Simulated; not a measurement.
# Ga2SbN: how the settings move a single-point run

How sensitive is a single-point run of Ga2SbN to its settings? A reference run comes first, then six runs with altered input. The cell is built on a prototype (ordering on zincblende) and needn't be the phase found in nature.

Computed with an electronic-structure code (reference: DFT, r2SCAN, plane waves, PAW, unless a step's input says otherwise).

2 further runs of the same task are left out: 2 that didn't finish.

**1. The starting structure**

Symmetry: R3m, No. 160, trigonal system. The conventional cell has a = 3.724 Å, b = 3.724 Å, c = 19.340 Å, α = 90.00°, β = 90.00°, γ = 120.00°. Around N (site symmetry 3m) lie 4 Ga at 1.93 to 2.20 Å. Sb (site symmetry 3m) is surrounded by 4 Ga at 2.54 to 2.70 Å. Ga (site symmetry 3m) has 3 N at 2.20 Å as nearest neighbours. Ga (site symmetry 3m) has 1 N at 1.93 Å as nearest neighbours.

Coordinates:

```cif
data_structure
_symmetry_space_group_name_H-M 'R3m:H'
_symmetry_Int_Tables_number 160
_cell_length_a 3.7237
_cell_length_b 3.7237
_cell_length_c 19.3397
_cell_angle_alpha 90.000
_cell_angle_beta 90.000
_cell_angle_gamma 120.000
_cell_volume 232.23
loop_
_atom_site_label
_atom_site_type_symbol
_atom_site_symmetry_multiplicity
_atom_site_Wyckoff_symbol
_atom_site_fract_x
_atom_site_fract_y
_atom_site_fract_z
_atom_site_occupancy
N1 N 3 a 0.66667 0.33333 0.33210 1
Sb1 Sb 3 a 0.33333 0.66667 0.16256 1
Ga1 Ga 3 a 0.33333 0.66667 0.02301 1
Ga2 Ga 3 a 0.66667 0.33333 0.23233 1
```

**2. The reference run**

input.yaml reads:

```yaml
crystal:
  lattice:
    - [1.8618282542, 1.0749270437, 6.4465825803]
    - [-1.8618282542, 1.0749270437, 6.4465825803]
    - [0.0, -2.1498540875, 6.4465825803]
  atoms:
    - { symbol: "N", position: [0.0012379444, 0.0012379444, 0.0012379444] }
    - { symbol: Sb, position: [0.5041039005, 0.5041039005, 0.5041039005] }
    - { symbol: Ga, position: [0.6436571885, 0.6436571885, 0.6436571885] }
    - { symbol: Ga, position: [0.1010009666, 0.1010009666, 0.1010009666] }
kpoints:
  mp_grid: { grid: [6, 6, 6] }
hamiltonian:
  xc: r2scan
scf:
  occupations: { method: fermi_dirac, width: 0.02 }
  n_extra_bands: 5
output:
  forces: true
  stress: true
  eigenvalues: true
  write_density: true
  write_potential: true
  elf: true
  volumetric_format: npy
```

The run is started by

```console
$ dft run input.yaml --threads 4 --pin off --max-ram 3686MiB --backend cpu --events-out ev --progress --plain --runs-dir out
```

Output, shortened:

```text
Warning: RAYON_NUM_THREADS=4 ignored (pool sized by the plan → 4); use --threads N
[...]
scf.n_extra_bands = 5 over 23 filled bands (N_el = 46.0): the run solves 28 bands
[...]
Pseudopotentials: kind: paw
Pseudopotential: N, paw, valence charge 5, recommended cutoff 500 eV (meta_gga), N.paw
Pseudopotential: Sb, paw, valence charge 15, recommended cutoff 500 eV (meta_gga), Sb.paw
Pseudopotential: Ga, paw, valence charge 13, recommended cutoff 500 eV (meta_gga), Ga.paw
Functional definition: r2SCAN
[...]
Crystal: 4 atoms, lattice volume = 77.410 Å³
Basis set: ecut = 500 eV, 1967 PW (Γ), FFT grids on a1−a2, a2, −a2+a3, exchange–correlation on 120×200×120 points (64 copies of the dense FFT grid, shifted against one another)
Bands: 28, of which v1, the nominal top of the filled ones, is band 23 counted from 1 (22 counted from 0)
Symmetry: 6 space group operations
Space group: R3m (ITA 160), of the structure as read, at distance tolerance 4.3e-5 Å
k-points: 32 of 216 (time reversal used)
[...]
SCF iter   1: F=—  HF=-14463.814722 eV  |F-HF|=—  |Δ(HF+E_count)|=         —  Δρ=9.11e-3  dr2=3.61e-2  dr2_τ=3.53e-2  ethr=1.77e-3  ⟨swp⟩=6.4  Hψ=4355  notcnv=0
[...]
SCF iter   8: F=-14463.842001 eV  HF=-14463.842001 eV  |F-HF|=4.74e-9  |Δ(HF+E_count)|=   3.43e-8  Δρ=7.39e-6  dr2=3.92e-8  dr2_τ=7.92e-10  ethr=2.17e-10  ⟨swp⟩=12.2  Hψ=7012  notcnv=0
[...]
SCF converged after 8 iterations
Free energy (F): -14463.842001 eV
[...]
E sigma→0 (E₀):  -14463.840475 eV
Entropy (-TS):   -0.003052 eV (-0.763 meV/atom)
Fermi energy:    9.637426 eV
[...]
--- Forces (eV/Å), atoms counted from 1 ---
  atom   1  N     -0.00000000     0.00000000    -0.00031173
  atom   2  Sb    -0.00000000    -0.00000000     0.26473498
  atom   3  Ga     0.00000000    -0.00000000     0.14305947
  atom   4  Ga     0.00000000     0.00000000    -0.40733764
[...]
--- Stress (GPa, compression-positive) ---
       -0.268075      -0.000000       0.000000
       -0.000000      -0.268075      -0.000000
       -0.000000      -0.000000       1.019892
  P = ⅓ Tr σ = 0.1612 GPa (1.612 kbar)
--- Band table (eV; the first three rows and the last of 32) ---
  k-point 0: bands = ["-20.4348", "-20.4348", "-20.4086", "-20.3910", "-20.3910", "-7.7159", "-6.7609", "-6.7609", "-6.7460", "-6.7059", "-6.7059", "-6.4566", "-6.4566", "-6.3444", "-6.3444", "-5.8738", "-2.9843", "1.5143", "6.2768", "6.2768", "6.9721", "7.4090", "10.5913", "10.5913", [...]
[...]
```

It took 6 s on 4 threads of Arm Neoverse V2, shared host; peak memory 0.55 GiB.

**3. Variant: occupations.width 0.001**

input.yaml: that of step 2 with these lines changed.

```diff
@@ -15,3 +15,3 @@
 scf:
-  occupations: { method: fermi_dirac, width: 0.02 }
+  occupations: { method: fermi_dirac, width: 0.001 }
   n_extra_bands: 5
@@ -21,5 +21 @@
   eigenvalues: true
-  write_density: true
-  write_potential: true
-  elf: true
-  volumetric_format: npy
```

The run is started by

```console
$ dft run input.yaml --threads 4 --pin off --max-ram 3686MiB --backend cpu --events-out ev --progress --plain --runs-dir out
```

Output, shortened:

```text
Warning: RAYON_NUM_THREADS=4 ignored (pool sized by the plan → 4); use --threads N
[...]
scf.n_extra_bands = 5 over 23 filled bands (N_el = 46.0): the run solves 28 bands
[...]
Pseudopotentials: kind: paw
Pseudopotential: N, paw, valence charge 5, recommended cutoff 500 eV (meta_gga), N.paw
Pseudopotential: Sb, paw, valence charge 15, recommended cutoff 500 eV (meta_gga), Sb.paw
Pseudopotential: Ga, paw, valence charge 13, recommended cutoff 500 eV (meta_gga), Ga.paw
Functional definition: r2SCAN
[...]
Crystal: 4 atoms, lattice volume = 77.410 Å³
Basis set: ecut = 500 eV, 1967 PW (Γ), FFT grids on a1−a3, a2−a3, a3, exchange–correlation on 120×120×200 points (64 copies of the dense FFT grid, shifted against one another)
Bands: 28, of which v1, the nominal top of the filled ones, is band 23 counted from 1 (22 counted from 0)
Symmetry: 6 space group operations
[...]
SCF iter  11: F=-14463.840102 eV  HF=-14463.840102 eV  |F-HF|=4.61e-8  |Δ(HF+E_count)|=   1.09e-8  Δρ=6.50e-6  dr2=7.38e-8  dr2_τ=3.29e-10  ethr=2.17e-10  ⟨swp⟩=8.6  Hψ=3435  notcnv=0
[...]
SCF converged after 11 iterations
Free energy (F): -14463.840102 eV
[...]
E sigma→0 (E₀):  -14463.840083 eV
Entropy (-TS):   -0.000039 eV (-0.010 meV/atom)
Fermi energy:    9.640430 eV
[...]
--- Forces (eV/Å), atoms counted from 1 ---
  atom   1  N     -0.00000000    -0.00000000     0.01366211
  atom   2  Sb    -0.00000000    -0.00000000     0.23018775
  atom   3  Ga     0.00000000    -0.00000000     0.13805026
  atom   4  Ga     0.00000000     0.00000000    -0.38172672
[...]
--- Stress (GPa, compression-positive) ---
       -0.140493      -0.000000       0.000000
       -0.000000      -0.140493      -0.000000
        0.000000      -0.000000       0.936276
  P = ⅓ Tr σ = 0.2184 GPa (2.184 kbar)
--- Band table (eV; the first three rows and the last of 32) ---
[... band rows left out ...]
[...]
```

Run time: 5.4 s. Hardware: 4 threads of Arm Neoverse V2, shared host; peak memory 0.55 GiB.

Changing the smearing moves the energy by +0.1 meV/atom (σ→0 values), and the largest force goes from 0.41 to 0.38 eV/Å.

**4. Changing settings: occupations.width 0.05**

input.yaml: that of step 2 with these lines changed.

```diff
@@ -15,3 +15,3 @@
 scf:
-  occupations: { method: fermi_dirac, width: 0.02 }
+  occupations: { method: fermi_dirac, width: 0.05 }
   n_extra_bands: 5
@@ -21,5 +21 @@
   eigenvalues: true
-  write_density: true
-  write_potential: true
-  elf: true
-  volumetric_format: npy
```

The run is started by

```console
$ dft run input.yaml --threads 4 --pin off --max-ram 3686MiB --backend cpu --events-out ev --progress --plain --runs-dir out
```

Output, shortened:

```text
Warning: RAYON_NUM_THREADS=4 ignored (pool sized by the plan → 4); use --threads N
[...]
scf.n_extra_bands = 5 over 23 filled bands (N_el = 46.0): the run solves 28 bands
[...]
Pseudopotentials: kind: paw
Pseudopotential: N, paw, valence charge 5, recommended cutoff 500 eV (meta_gga), N.paw
Pseudopotential: Sb, paw, valence charge 15, recommended cutoff 500 eV (meta_gga), Sb.paw
Pseudopotential: Ga, paw, valence charge 13, recommended cutoff 500 eV (meta_gga), Ga.paw
Functional definition: r2SCAN
[...]
Crystal: 4 atoms, lattice volume = 77.410 Å³
Basis set: ecut = 500 eV, 1967 PW (Γ), FFT grids on a1−a3, a2−a3, a3, exchange–correlation on 120×120×200 points (64 copies of the dense FFT grid, shifted against one another)
Bands: 28, of which v1, the nominal top of the filled ones, is band 23 counted from 1 (22 counted from 0)
Symmetry: 6 space group operations
[...]
SCF iter   8: F=-14463.848142 eV  HF=-14463.848142 eV  |F-HF|=4.77e-9  |Δ(HF+E_count)|=   4.81e-8  Δρ=4.11e-6  dr2=8.76e-9  dr2_τ=3.86e-10  ethr=2.17e-10  ⟨swp⟩=5.7  Hψ=3404  notcnv=0
[...]
SCF converged after 8 iterations
Free energy (F): -14463.848142 eV
[...]
E sigma→0 (E₀):  -14463.841925 eV
Entropy (-TS):   -0.012434 eV (-3.108 meV/atom)
Fermi energy:    9.627480 eV
[...]
--- Forces (eV/Å), atoms counted from 1 ---
  atom   1  N      0.00000000     0.00000000    -0.00756576
  atom   2  Sb    -0.00000000    -0.00000000     0.25814661
  atom   3  Ga     0.00000000    -0.00000000     0.14669325
  atom   4  Ga     0.00000000     0.00000000    -0.39720905
[...]
--- Stress (GPa, compression-positive) ---
       -0.287248      -0.000000       0.000000
       -0.000000      -0.287248      -0.000000
        0.000000      -0.000000       1.020295
  P = ⅓ Tr σ = 0.1486 GPa (1.486 kbar)
--- Band table (eV; the first three rows and the last of 32) ---
[... band rows left out ...]
[...]
```

Wall time 4.4 s (4 threads of Arm Neoverse V2, shared host); peak memory 0.55 GiB.


**5. Changed: occupations.method methfessel_paxton, occupations.width 0.05**

input.yaml: that of step 2 with these lines changed.

```diff
@@ -15,3 +15,3 @@
 scf:
-  occupations: { method: fermi_dirac, width: 0.02 }
+  occupations: { method: methfessel_paxton, width: 0.05 }
   n_extra_bands: 5
@@ -21,5 +21 @@
   eigenvalues: true
-  write_density: true
-  write_potential: true
-  elf: true
-  volumetric_format: npy
```

The run is started by

```console
$ dft run input.yaml --threads 4 --pin off --max-ram 3686MiB --backend cpu --events-out ev --progress --plain --runs-dir out
```

Output, shortened:

```text
Warning: RAYON_NUM_THREADS=4 ignored (pool sized by the plan → 4); use --threads N
[...]
scf.n_extra_bands = 5 over 23 filled bands (N_el = 46.0): the run solves 28 bands
[...]
Pseudopotentials: kind: paw
Pseudopotential: N, paw, valence charge 5, recommended cutoff 500 eV (meta_gga), N.paw
Pseudopotential: Sb, paw, valence charge 15, recommended cutoff 500 eV (meta_gga), Sb.paw
Pseudopotential: Ga, paw, valence charge 13, recommended cutoff 500 eV (meta_gga), Ga.paw
Functional definition: r2SCAN
[...]
Crystal: 4 atoms, lattice volume = 77.410 Å³
Basis set: ecut = 500 eV, 1967 PW (Γ), FFT grids on a1−a3, a2−a3, a3, exchange–correlation on 120×120×200 points (64 copies of the dense FFT grid, shifted against one another)
Bands: 28, of which v1, the nominal top of the filled ones, is band 23 counted from 1 (22 counted from 0)
Symmetry: 6 space group operations
[...]
SCF converged after 8 iterations
Stability not checked: this state was not tested for a lower state beside it, because cold or Methfessel-Paxton smearing, or corrected tetrahedra, fill the levels in a way that the test cannot read (fill_not_monotonic; see scf.lower_state_search)
Free energy (F): -14463.840466 eV
[...]
E sigma→0 (E₀):  -14463.840286 eV
Entropy (-TS):   -0.000721 eV (-0.180 meV/atom)
Fermi energy:    9.637272 eV
[...]
--- Forces (eV/Å), atoms counted from 1 ---
  atom   1  N     -0.00000000    -0.00000000     0.00380554
  atom   2  Sb    -0.00000000    -0.00000000     0.26315565
  atom   3  Ga    -0.00000000    -0.00000000     0.14403734
  atom   4  Ga     0.00000000     0.00000000    -0.41080356
[...]
--- Stress (GPa, compression-positive) ---
       -0.243297      -0.000000       0.000000
       -0.000000      -0.243297      -0.000000
        0.000000      -0.000000       1.023054
  P = ⅓ Tr σ = 0.1788 GPa (1.788 kbar)
--- Band table (eV; the first three rows and the last of 32) ---
[... band rows left out ...]
[...]
```

Wall time 4.6 s (4 threads of Arm Neoverse V2, shared host); peak memory 0.55 GiB.

Changing the smearing leaves the energy as it was (0.0 meV/atom).

(Part 1 of 2 ends here.)
